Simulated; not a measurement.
# Si3MoPt2: one candidate of a structure search, part 3 of 4

The task: take a trial cell of Si3MoPt2 to zero force and stress.

DFT PBE, scalar-relativistic, plane waves, PAW. Earlier steps stand in the parts before.

## 4. Spin check on a coarse mesh

The input, input.yaml:

```yaml
crystal:
  lattice:
    - [4.436835489, 0.0, 0.0]
    - [-2.2184177445, 3.8424122459, 0.0]
    - [0.0, 0.0, 5.3863779528]
  atoms:
    - { symbol: Si, position: [0.3333333333, 0.6666666667, 0.2446626559] }
    - { symbol: Si, position: [0.3333333333, 0.6666666667, 0.7553373441] }
    - { symbol: Si, position: [0.0, 0.0, 0.0] }
    - { symbol: Mo, position: [0.6666666667, 0.3333333333, 0.0], spin: 1.0 }
    - { symbol: Pt, position: [0.0, 0.0, 0.5] }
    - { symbol: Pt, position: [0.6666666667, 0.3333333333, 0.5] }
basis:
  ecutwfc: 420
kpoints:
  mp_grid: { grid: [6, 6, 4] }
hamiltonian:
  xc: pbe
scf:
  occupations: { method: gaussian, width: 0.1 }
  lower_state_search: "off"
output:
  forces: true
  stress: true
  eigenvalues: true
  populations: true
magnetization:
  spin_polarized: true
```

Started as:

```sh
dft run input.yaml --threads 1 --pin off --max-ram 2560MiB --backend cpu --events-out ev --progress --plain --runs-dir out
```

The program printed (excerpt; [...] marks lines left out):

```text
[...]
SCF converged after 17 iterations
Magnetization: -0.0000 μB (31.0000 up, 31.0000 down)
Absolute magnetization: 0.0000 μB (∫|ρ↑−ρ↓|, with the PAW one-centre terms)
Spin contamination: 0.0000 ħ² per cell (⟨S²⟩ above its minimum at these occupations)
[...]
        0.000000       0.000000      -0.091122
  P = ⅓ Tr σ = -0.0643 GPa (-0.643 kbar)
--- Band table (eV; the first three rows and the last of 42) ---
[...]
--- Löwdin populations: 6 sites ---
  site symbol       q [e]    m [muB]
     0     Si      4.0168     0.0000
     1     Si      4.0168     0.0000
     2     Si      3.9414     0.0000
     3     Mo     14.0750    -0.0000
     4     Pt     17.7347     0.0000
     5     Pt     17.7113     0.0000
  spilling = 0.008129 (of n_electrons = 62.000000)
```

Wall time 27 s (1 thread of Arm Neoverse V2, shared host); peak memory 0.39 GiB.

By site:

```csv
atom,Löwdin electrons
Si1,4.02
Si2,4.02
Si3,3.94
Mo4,14.07
Pt5,17.73
Pt6,17.71
```

The Löwdin counts miss 0.50 of the 62 electrons, which the atomic orbitals do not span, so they are no charges.

The same cell is solved with trial moments on Mo. The largest site moment that stays is 0.00 μB and the cell's total 0.00 μB. The workflow keeps spin only above 0.25 μB on a site, so the next run goes without spin.

## 5. Relaxation on the finer mesh

The end of the coarse run is made exact in the group found at a tolerance of 0.06 Å and reduced to its primitive cell.

The input, input.yaml:

```yaml
crystal:
  lattice:
    - [4.436835489, 0.0, 0.0]
    - [-2.2184177445, 3.8424122459, 0.0]
    - [0.0, 0.0, 5.3863779528]
  atoms:
    - { symbol: Si, position: [0.3333333333, 0.6666666667, 0.2446626559] }
    - { symbol: Si, position: [0.3333333333, 0.6666666667, 0.7553373441] }
    - { symbol: Si, position: [0.0, 0.0, 0.0] }
    - { symbol: Mo, position: [0.6666666667, 0.3333333333, 0.0] }
    - { symbol: Pt, position: [0.0, 0.0, 0.5] }
    - { symbol: Pt, position: [0.6666666667, 0.3333333333, 0.5] }
basis:
  ecutwfc: 420
kpoints:
  mp_grid: { grid: [12, 12, 8] }
hamiltonian:
  xc: pbe
scf:
  occupations: { method: gaussian, width: 0.1 }
output:
  forces: true
  stress: true
  eigenvalues: true
  write_density: true
  write_potential: true
  elf: true
  volumetric_format: npy
relax:
  adjacent_minimum: "off"
  f_tol: 0.01
  max_steps: 80
  cell: { stress_tol: 0.05 }
```

Started as:

```sh
dft run input.yaml --threads 1 --pin off --max-ram 2560MiB --backend cpu --events-out ev --progress --plain --runs-dir out
```

The program printed:

```text
Warning: RAYON_NUM_THREADS=1 ignored (pool sized by the plan → 1); use --threads N
[... 10 set-up lines as earlier in the session ...]
Crystal: 6 atoms, lattice volume = 91.828 Å³
Basis set: ecut = 420 eV, 1825 PW (Γ), exchange–correlation on 60×60×80 points (8 copies of the dense FFT grid, shifted against one another)
Bands: 38, of which v1, the nominal top of the filled ones, is band 31 counted from 1 (30 counted from 0)
[... 2 set-up lines as earlier in the session ...]
k-points: 95 of 1152 (time reversal used)
[... 10 set-up lines as earlier in the session ...]
SCF iter   1: F=—  HF=-31907.953132 eV  |F-HF|=—  |Δ(HF+E_count)|=         —  Δρ=1.11e-2  dr2=2.30e-1  ethr=1.77e-3  ⟨swp⟩=5.9  Hψ=14170  notcnv=0
preconditioner: auto → Kerker (q_TF=auto, 2.555 Å⁻¹)  [metal: Δε(μ)=0.006 eV  Ē_g=6.427 eV  σ=0.100 eV  W_gap=0.03  n_scr=22 (ndim 8)  ℏωp=23.9 eV  f_vac=0.000  D(μ)=4.48/eV (n_scr^D=40)]
SCF iter   2: F=—  HF=-31907.937842 eV  |F-HF|=—  |Δ(HF+E_count)|=   1.53e-2  Δρ=4.89e-3  dr2=4.70e-2  ethr=3.71e-4  ⟨swp⟩=1.0  Hψ=4373  notcnv=0
SCF iter   3: F=—  HF=-31907.934729 eV  |F-HF|=—  |Δ(HF+E_count)|=   3.11e-3  Δρ=1.14e-3  dr2=9.59e-4  ethr=7.59e-5  ⟨swp⟩=1.0  Hψ=3471  notcnv=0
SCF iter   4: F=—  HF=-31907.934587 eV  |F-HF|=—  |Δ(HF+E_count)|=   1.42e-4  Δρ=3.70e-4  dr2=2.61e-4  ethr=1.55e-6  ⟨swp⟩=2.1  Hψ=5292  notcnv=0
SCF iter   5: F=—  HF=-31907.934566 eV  |F-HF|=—  |Δ(HF+E_count)|=   2.08e-5  Δρ=5.66e-5  dr2=2.23e-6  ethr=4.21e-7  ⟨swp⟩=1.1  Hψ=3476  notcnv=0
SCF iter   6: F=—  HF=-31907.934571 eV  |F-HF|=—  |Δ(HF+E_count)|=   4.23e-6  Δρ=1.18e-5  dr2=1.48e-7  ethr=3.59e-9  ⟨swp⟩=2.0  Hψ=5782  notcnv=0
SCF iter   7: F=-31907.934571 eV  HF=-31907.934571 eV  |F-HF|=3.65e-9  |Δ(HF+E_count)|=   1.12e-8  Δρ=2.90e-6  dr2=8.23e-9  ethr=1.61e-10  ⟨swp⟩=11.2  Hψ=22373  notcnv=0
SCF 1 converged in 7 iterations: F = -31907.934571 eV  dr2 = 8.23e-9
relax step   1: F+E_penalty+E_count = -31907.93457069 eV  Δ(F+E_penalty+E_count) = +0.000e0 eV  max|allowed force component| = 9.171e-2 eV/Å  Δτ_max = 0.0000 Å  P = +0.114 GPa  Ω = 91.828 Å³  (7 SCF iters, dr2 threshold 1.00e-7 eV, accepted)
Crystal: 6 atoms, lattice volume = 91.937 Å³
Basis set: ecut = 420 eV, 1823 PW (Γ), exchange–correlation on 60×60×80 points (8 copies of the dense FFT grid, shifted against one another)
[... 2 set-up lines as earlier in the session ...]
iter 1 solved again at ethr=3.00e-6 eV; its pass at ethr=3.10e-3 eV (dr2=1.86e-3 eV) is discarded
SCF iter   1: F=—  HF=-31907.938860 eV  |F-HF|=—  |Δ(HF+E_count)|=         —  Δρ=1.22e-3  dr2=1.37e-3  ethr=3.00e-6  ⟨swp⟩=2.0  Hψ=15988  notcnv=0
preconditioner: auto → Kerker (q_TF=auto, 2.555 Å⁻¹)  [metal: Δε(μ)=0.001 eV  Ē_g=6.369 eV  σ=0.100 eV  W_gap=0.00  n_scr=22 (ndim 8)  ℏωp=23.9 eV  f_vac=0.000  D(μ)=4.55/eV (n_scr^D=40)]
SCF iter   2: F=—  HF=-31907.938718 eV  |F-HF|=—  |Δ(HF+E_count)|=   1.42e-4  Δρ=6.01e-4  dr2=3.37e-4  ethr=2.21e-6  ⟨swp⟩=1.0  Hψ=3610  notcnv=0
SCF iter   3: F=—  HF=-31907.938667 eV  |F-HF|=—  |Δ(HF+E_count)|=   5.13e-5  Δρ=1.02e-4  dr2=1.18e-5  ethr=5.43e-7  ⟨swp⟩=1.0  Hψ=3611  notcnv=0
iter 4 did not close the SCF: its close was put off for the readings that it lacked (scf_convergence_deferred on its scf_iter line)
SCF iter   4: F=-31907.938663 eV  HF=-31907.938664 eV  |F-HF|=1.16e-7  |Δ(HF+E_count)|=   3.46e-6  Δρ=1.83e-5  dr2=2.49e-7  ethr=1.90e-8  ⟨swp⟩=2.2  Hψ=5058  notcnv=0
iter 5 did not close the SCF: its close was put off for the readings that it lacked (scf_convergence_deferred on its scf_iter line)
SCF iter   5: F=-31907.938664 eV  HF=-31907.938664 eV  |F-HF|=4.84e-9  |Δ(HF+E_count)|=   5.54e-8  Δρ=4.19e-6  dr2=1.25e-8  ethr=4.01e-10  ⟨swp⟩=2.0  Hψ=5780  notcnv=0
SCF iter   6: F=-31907.938664 eV  HF=-31907.938664 eV  |F-HF|=3.49e-10  |Δ(HF+E_count)|=  1.96e-10  Δρ=7.54e-7  dr2=6.33e-10  ethr=2.02e-11  ⟨swp⟩=4.5  Hψ=19281  notcnv=0
SCF 2 converged in 6 iterations: F = -31907.938664 eV  dr2 = 6.33e-10
relax step   2: F+E_penalty+E_count = -31907.93866352 eV  Δ(F+E_penalty+E_count) = -4.093e-3 eV  max|allowed force component| = 4.904e-2 eV/Å  Δτ_max = 0.0065 Å  P = -0.155 GPa  Ω = 91.937 Å³  energy of the carried Pulay correction = -3.234e-5 eV  (6 SCF iters, dr2 threshold 6.00e-7 eV, accepted)
Crystal: 6 atoms, lattice volume = 90.871 Å³
Basis set: ecut = 420 eV, 1811 PW (Γ), exchange–correlation on 60×60×80 points (8 copies of the dense FFT grid, shifted against one another)
iter 1 solved again at ethr=4.69e-5 eV; its pass at ethr=3.10e-3 eV (dr2=2.91e-2 eV) is discarded
SCF iter   1: F=—  HF=-31907.937396 eV  |F-HF|=—  |Δ(HF+E_count)|=         —  Δρ=5.29e-3  dr2=2.90e-2  ethr=4.69e-5  ⟨swp⟩=1.0  Hψ=18283  notcnv=0
preconditioner: auto → Kerker (q_TF=auto, 2.560 Å⁻¹)  [metal: Δε(μ)=0.002 eV  Ē_g=6.420 eV  σ=0.100 eV  W_gap=0.01  n_scr=22 (ndim 8)  ℏωp=24.0 eV  f_vac=0.000  D(μ)=3.97/eV (n_scr^D=28)]
SCF iter   2: F=—  HF=-31907.933749 eV  |F-HF|=—  |Δ(HF+E_count)|=   3.65e-3  Δρ=2.86e-3  dr2=8.88e-3  ethr=4.67e-5  ⟨swp⟩=1.0  Hψ=3610  notcnv=0
SCF iter   3: F=—  HF=-31907.932081 eV  |F-HF|=—  |Δ(HF+E_count)|=   1.67e-3  Δρ=3.68e-4  dr2=1.96e-4  ethr=1.43e-5  ⟨swp⟩=1.9  Hψ=4758  notcnv=0
SCF iter   4: F=—  HF=-31907.932039 eV  |F-HF|=—  |Δ(HF+E_count)|=   4.23e-5  Δρ=6.14e-5  dr2=4.71e-6  ethr=3.16e-7  ⟨swp⟩=2.2  Hψ=5193  notcnv=0
iter 5 did not close the SCF: its close was put off for the readings that it lacked (scf_convergence_deferred on its scf_iter line)
SCF iter   5: F=-31907.932038 eV  HF=-31907.932038 eV  |F-HF|=1.52e-7  |Δ(HF+E_count)|=   5.21e-7  Δρ=1.20e-5  dr2=2.31e-7  ethr=7.60e-9  ⟨swp⟩=2.4  Hψ=5290  notcnv=0
SCF iter   6: F=-31907.932038 eV  HF=-31907.932038 eV  |F-HF|=3.79e-9  |Δ(HF+E_count)|=   2.95e-8  Δρ=2.23e-6  dr2=6.40e-9  ethr=3.73e-10  ⟨swp⟩=6.0  Hψ=21701  notcnv=0
SCF 3 converged in 6 iterations: F = -31907.932038 eV  dr2 = 6.40e-9
relax step   3: F+E_penalty+E_count = -31907.93203846 eV  Δ(F+E_penalty+E_count) = +6.625e-3 eV  max|allowed force component| = 1.297e-1 eV/Å  Δτ_max = 0.0111 Å  P = +1.783 GPa  Ω = 90.871 Å³  energy of the carried Pulay correction = +2.859e-4 eV  (6 SCF iters, dr2 threshold 6.00e-7 eV, rejected (line search))
[... 14 lines left out ...]
relax step   4: F+E_penalty+E_count = -31907.94222081 eV  Δ(F+E_penalty+E_count) = -3.557e-3 eV  max|allowed force component| = 6.903e-3 eV/Å  Δτ_max = 0.0027 Å  P = -0.291 GPa  Ω = 91.966 Å³  energy of the carried Pulay correction = -4.094e-5 eV  (8 SCF iters, accepted)
[... 11 lines left out ...]
relax step   5: F+E_penalty+E_count = -31907.94239995 eV  Δ(F+E_penalty+E_count) = -1.791e-4 eV  max|allowed force component| = 3.928e-3 eV/Å  Δτ_max = 0.0036 Å  P = +0.333 GPa  Ω = 91.627 Å³  energy of the carried Pulay correction = +5.985e-5 eV  (6 SCF iters, dr2 threshold 4.12e-7 eV, accepted)
[... 12 lines left out ...]
relax step   6: F+E_penalty+E_count = -31907.94253445 eV  Δ(F+E_penalty+E_count) = -1.345e-4 eV  max|allowed force component| = 1.412e-3 eV/Å  Δτ_max = 0.0001 Å  P = -0.000 GPa  Ω = 91.806 Å³  energy of the carried Pulay correction = +6.373e-6 eV  (6 SCF iters, dr2 threshold 2.94e-7 eV, accepted)
Basis set: ecut = 420 eV, 1835 PW (Γ), exchange–correlation on 60×60×72 points (8 copies of the dense FFT grid, shifted against one another)
Initial wavefunctions: pseudopotential atomic-orbital guess (no wavefunctions were taken with the density)
iter 1 solved again at ethr=1.96e-7 eV; its pass at ethr=3.10e-3 eV (dr2=1.21e-4 eV) is discarded
SCF iter   1: F=—  HF=-31907.942551 eV  |F-HF|=—  |Δ(HF+E_count)|=         —  Δρ=7.59e-5  dr2=2.25e-7  ethr=1.96e-7  ⟨swp⟩=3.0  Hψ=22481  notcnv=0
preconditioner: auto → Kerker (q_TF=auto, 2.556 Å⁻¹)  [metal: Δε(μ)=0.001 eV  Ē_g=6.373 eV  σ=0.100 eV  W_gap=0.01  n_scr=22 (ndim 8)  ℏωp=23.9 eV  f_vac=0.000  D(μ)=4.12/eV (n_scr^D=28)]
SCF iter   2: F=—  HF=-31907.942544 eV  |F-HF|=—  |Δ(HF+E_count)|=   7.04e-6  Δρ=3.83e-5  dr2=5.17e-8  ethr=3.62e-10  ⟨swp⟩=2.0  Hψ=5689  notcnv=0
SCF iter   3: F=—  HF=-31907.942546 eV  |F-HF|=—  |Δ(HF+E_count)|=   2.54e-6  Δρ=2.64e-6  dr2=1.43e-9  ethr=8.33e-11  ⟨swp⟩=2.7  Hψ=6510  notcnv=0
iter 4 did not close the SCF: its close was put off for the readings that it lacked (scf_convergence_deferred on its scf_iter line)
SCF iter   4: F=-31907.942546 eV  HF=-31907.942546 eV  |F-HF|=2.55e-11  |Δ(HF+E_count)|=   9.01e-9  Δρ=3.41e-7  dr2=4.44e-11  ethr=2.31e-12  ⟨swp⟩=1.6  Hψ=4555  notcnv=0
iter 5 did not close the SCF: its close was put off for the readings that it lacked (scf_convergence_deferred on its scf_iter line)
SCF iter   5: F=-31907.942546 eV  HF=-31907.942546 eV  |F-HF|=1.09e-11  |Δ(HF+E_count)|=  4.00e-11  Δρ=5.26e-8  dr2=2.57e-12  ethr=1.00e-12  ⟨swp⟩=1.0  Hψ=3610  notcnv=0
iter 6 did not close the SCF: its close was put off for the readings that it lacked (scf_convergence_deferred on its scf_iter line)
SCF iter   6: F=-31907.942546 eV  HF=-31907.942546 eV  |F-HF|=7.28e-12  |Δ(HF+E_count)|=  3.64e-12  Δρ=1.09e-8  dr2=1.59e-13  ethr=1.00e-12  ⟨swp⟩=1.0  Hψ=3610  notcnv=0
iter 7 did not close the SCF: its close was put off for the readings that it lacked (scf_convergence_deferred on its scf_iter line)
SCF iter   7: F=-31907.942546 eV  HF=-31907.942546 eV  |F-HF|=3.64e-12  |Δ(HF+E_count)|=  7.28e-12  Δρ=2.90e-9  dr2=1.28e-14  ethr=1.00e-12  ⟨swp⟩=1.0  Hψ=3610  notcnv=0
SCF iter   8: F=-31907.942546 eV  HF=-31907.942546 eV  |F-HF|=0.00e0  |Δ(HF+E_count)|=  1.46e-11  Δρ=4.43e-10  dr2=1.92e-16  ethr=1.00e-12  ⟨swp⟩=2.0  Hψ=9411  notcnv=0
SCF 7 converged in 8 iterations: F = -31907.942546 eV  dr2 = 1.92e-16
relax step   7: F+E_penalty+E_count = -31907.94254642 eV  Δ(F+E_penalty+E_count) = -1.198e-5 eV  max|allowed force component| = 1.473e-3 eV/Å  Δτ_max = 0.0000 Å  P = -0.001 GPa  Ω = 91.806 Å³  stress off target by 4.72e-3 GPa  SCF on the basis re-selected at this cell (its energy is not comparable with the rows above)  (8 SCF iters)
basis re-selected at this cell: Δ(F+E_penalty+E_count) = -1.198e-5 eV, ΔP = -0.001 GPa vs the last step (what re-selecting the basis moved, of the pressure what is left beyond the Pulay correction that the steps carried, after the strain that the cell walked since its last selection, with what the two solves' SCF thresholds leave and, on support functions, any second-order correction that the steps lacked; it is no measure of the basis error at this ecutwfc). The dense FFT grid was sized anew with the basis: this SCF ran on 30×30×36 points, the steps before it on 30×30×40, so part of this shift can come from that change (see relax.cell in the input reference). This SCF's stress stands 4.72e-3 GPa from its target on what of the cell is left free (relax.cell.stress_tol is 5.00e-2 GPa) and its largest allowed force component is 1.47e-3 eV/Å (relax.f_tol is 1.00e-2 eV/Å): within both
SCF converged after 8 iterations
Free energy (F): -31907.942546 eV
Harris-Foulkes:  -31907.942546 eV  (|F-HF|=0.00e0)
Internal energy: -31907.921963 eV  (E = F + TS)
E sigma→0 (E₀):  -31907.932255 eV
Entropy (-TS):   -0.020584 eV (-3.431 meV/atom)
Fermi energy:    16.313067 eV
--- Per-component energies (eV) ---
  E_band       = -507.621193
  E_kinetic    = 1843.692229
  E_local      = -5994.677506  (includes V_loc(G=0)·N_el)
  E_nonlocal   = 618.865493
  E_hartree    = 2366.091949
  E_xc         = -874.896563
  E_vxc        = -978.073229  (∫ρ·V_xc dr)
  E_paw        = -23647.566110  (= ΣΔE_a)
  E_vpaw       = -729.612538  (= ΣTr[D̂ρ^β])
  E_aug_tail   = 0.000462  (compensation charges beyond the density's cutoff)
  E_ewald      = -6219.431916
  E_smearing   = -0.020584  (= −TS)
  E_closure    = -0.000000  (closes the sum)
  Σ components = -31907.942546   (vs F -31907.942546, Δ=0.00e0)
--- Forces (eV/Å), atoms counted from 1 ---
  atom   1  Si     0.00000000     0.00000000    -0.00147262
  atom   2  Si     0.00000000     0.00000000     0.00147262
  atom   3  Si    -0.00000000     0.00000000     0.00000000
  atom   4  Mo     0.00000000    -0.00000000     0.00000000
  atom   5  Pt    -0.00000000     0.00000000     0.00000000
  atom   6  Pt    -0.00000000    -0.00000000    -0.00000000
  max |Σ_I F_I| component: 4.19e-16 eV/Å
--- Stress (GPa, compression-positive) ---
        0.000252       0.000000       0.000000
       -0.000000       0.000252      -0.000000
        0.000000      -0.000000      -0.004724
  P = ⅓ Tr σ = -0.0014 GPa (-0.014 kbar)
--- Band table (eV; the first three rows and the last of 95) ---
  k-point 0: bands = ["-82.4008", "-82.0366", "-44.4977", "-36.7334", "-36.7334", "-36.6879", "-36.2699", "-36.2585", "-36.2585", "-18.7688", "-18.5464", "-18.5464", "3.9543", "8.1171", "9.5887", "10.7328", "10.7328", "11.1230", "11.3679", "11.3679", "11.8820", "12.3928", "12.3928", "13.0686", "13.0686", "13.1623", "13.1623", "14.4750", "16.6757", "16.6757", "16.9846", "17.2230", "17.2230", "17.6818", "19.4605", "19.4605", "19.7247", "19.7247"]
  k-point 1: bands = ["-82.4008", "-82.0366", "-44.4979", "-36.7334", "-36.7334", "-36.6872", "-36.2699", "-36.2585", "-36.2585", "-18.7721", "-18.5465", "-18.5465", "4.0413", "7.6700", "9.8931", "10.7582", "10.7582", "11.3006", "11.4260", "11.4260", "12.1177", "12.3234", "12.3234", "12.7120", "12.7120", "13.5996", "13.5996", "14.4026", "16.2913", "16.3138", "16.3138", "17.4847", "17.4847", "18.3258", "19.2239", "19.2239", "19.9744", "19.9744"]
  k-point 2: bands = ["-82.4008", "-82.0366", "-44.4983", "-36.7334", "-36.7334", "-36.6855", "-36.2699", "-36.2585", "-36.2585", "-18.7800", "-18.5466", "-18.5466", "4.2978", "6.8715", "10.3386", "10.8419", "10.8419", "11.5466", "11.5466", "11.7519", "12.0856", "12.0856", "12.5375", "12.5375", "12.7108", "14.0505", "14.0505", "14.1086", "15.7616", "15.7735", "15.7735", "17.7838", "17.7838", "18.1276", "18.9277", "18.9277", "20.1877", "20.2956"]
  k-point 94: bands = ["-82.3993", "-82.0381", "-44.4987", "-36.7645", "-36.6792", "-36.6527", "-36.3418", "-36.2739", "-36.2264", "-18.7898", "-18.5552", "-18.5545", "6.9146", "7.1217", "7.8313", "9.5376", "10.2267", "10.5056", "11.4333", "11.6107", "11.7459", "12.2896", "12.5124", "13.2327", "13.4839", "13.9184", "14.6042", "15.3352", "15.3636", "15.4952", "15.6408", "16.1851", "16.5842", "18.1327", "19.2002", "20.3788", "20.6936", "21.1282"]
--- Relaxed structure (6 steps of the walk, 5 accepted, 1 SCFs on fresh bases) ---
  F+E_penalty+E_count = -31907.94254642 eV   max|allowed force component| = 1.473e-3 eV/Å   (the final SCF, on the basis selected at the relaxed cell)
  cell:  # Å, volume = 91.8064 Å³
    - [4.4705082989294445, -2.020309159180444e-33, 0.0]
    - [-2.2352541494647222, 3.871573754702056, 0.0]
    - [0.0, 0.0, 5.304302555734281]
  atoms:
    - { symbol: Si, position: [0.33333333333333337, 0.6666666666666667, 0.24360931023792043] }
    - { symbol: Si, position: [0.33333333333333337, 0.6666666666666667, 0.7563906897620799] }
    - { symbol: Si, position: [1.5176896391073208e-33, 2.2443938220713526e-33, 0.0] }
    - { symbol: Mo, position: [0.6666666666666667, 0.33333333333333337, 0.0] }
    - { symbol: Pt, position: [3.4519857133685516e-34, 9.411974092557288e-34, 0.5000000000000001] }
    - { symbol: Pt, position: [0.6666666666666667, 0.33333333333333337, 0.5000000000000001] }
```

Run time: 3.6 min. Hardware: 1 thread of Arm Neoverse V2, shared host; peak memory 0.52 GiB.

Relaxation path:

```csv
step,E - E(step 1) (eV/cell),largest force component (eV/Å),pressure (GPa),volume (Å³)
1,0.0000,0.0917,0.11,91.83
2,-0.0041,0.0490,-0.15,91.94
3,0.0025,0.1297,1.78,90.87
4,-0.0076,0.0069,-0.29,91.97
5,-0.0078,0.0039,0.33,91.63
6,-0.0080,0.0014,0.00,91.81
7,-0.0080,0.0015,0.00,91.81
```

Step 1 is the start. Step 7 repeats the geometry before it on a plane-wave basis chosen anew for that cell, so its energy need not be comparable with the rows above. Step 3 was tried and not accepted.

|  | before | after | change |
| --- | --- | --- | --- |
| a (Å) | 4.437 | 4.471 | +0.8 % |
| b (Å) | 4.437 | 4.471 | +0.8 % |
| c (Å) | 5.386 | 5.304 | -1.5 % |
| volume (Å³/atom) | 15.30 | 15.30 | 0.0 % |
| shortest distance (Å) | 2.562 | 2.581 | +0.8 % |
| space group (0.01 Å) | P-6m2 | P-6m2 | same |

The run keeps the 12 symmetry operations of the start, so it could not have lowered the symmetry.

Density in a lattice plane of the grid's cell (edges 4.47 and 5.30 Å, at 0.000 of the third edge), which holds Si and Pt.

Values in e/Å³, 12 rows by 10 columns:
```
 0.22  0.33  0.35  0.25  0.25  0.27  0.25  0.25  0.35  0.33
 0.37  0.32  0.23  0.19  0.23  0.26  0.23  0.19  0.23  0.32
 0.39  0.31  0.20  0.17  0.22  0.25  0.22  0.17  0.20  0.31
 1.42  0.87  0.34  0.20  0.22  0.25  0.22  0.20  0.34  0.87
 7.77  4.72  0.92  0.28  0.25  0.28  0.25  0.28  0.92  4.72
11.78  7.67  1.48  0.33  0.27  0.29  0.27  0.33  1.47  7.67
 7.77  4.72  0.92  0.28  0.25  0.28  0.25  0.28  0.92  4.72
 1.42  0.87  0.34  0.20  0.22  0.25  0.22  0.20  0.34  0.87
 0.39  0.31  0.20  0.17  0.22  0.25  0.22  0.17  0.20  0.31
 0.37  0.32  0.23  0.19  0.23  0.26  0.23  0.19  0.23  0.32
 0.22  0.33  0.35  0.25  0.25  0.27  0.25  0.25  0.35  0.33
 0.05  0.25  0.41  0.29  0.26  0.28  0.26  0.29  0.41  0.25
```
Columns run along the first of these edges and rows up along the second, over one cell in 10 and 12 even steps from the bottom left corner. Atoms in the plane (fractional): Si at (0.00, 0.00), Pt at (0.00, 0.50).

ELF in the same plane.

Ten even steps from ' ' (0.21) to '@' (0.73):
```
--::--##@@##==::          ::==##@@##--::
----++##%%**--::....::....::--**%%##++--
######**++--::::--======--::::--++**####
##**++--::....::==++**++==::....::--++**
----::..      ::==++**++==::      ..::--
::::....      ..::======::..      ....::
====--::..      ..::::::..      ..::--==
####**==::        ......        ::==**##
%%%%%%**::                      ::**%%%%
%%@@%%**--                      --**%%@@
%%%%%%**::                      ::**%%%%
####**==::        ......        ::==**##
====--::..      ..::::::..      ..::--==
::::....      ..::======::..      ....::
----::..      ::==++**++==::      ..::--
##**++--::....::==++**++==::....::--++**
######**++--::::--======--::::--++**####
----++##%%**--::....::....::--**%%##++--
--::--##@@##==::          ::==##@@##--::
%%==--##@@%%++::          ::++%%@@##--==
```
Columns run along the first of these edges and rows up along the second, over one cell in 20 and 20 even steps from the bottom left corner. Atoms in the plane (fractional): Si at (0.00, 0.00), Pt at (0.00, 0.50).

Both are smooth fields of the valence electrons: close to the nuclei they are not physical.

The highest ELF values outside the cores: 0.84 on the Si–Mo line, 0.8 Å from Si; 0.76 in the shell around Si, 0.8 Å from Si.

(Continued in part 4 of 4.)
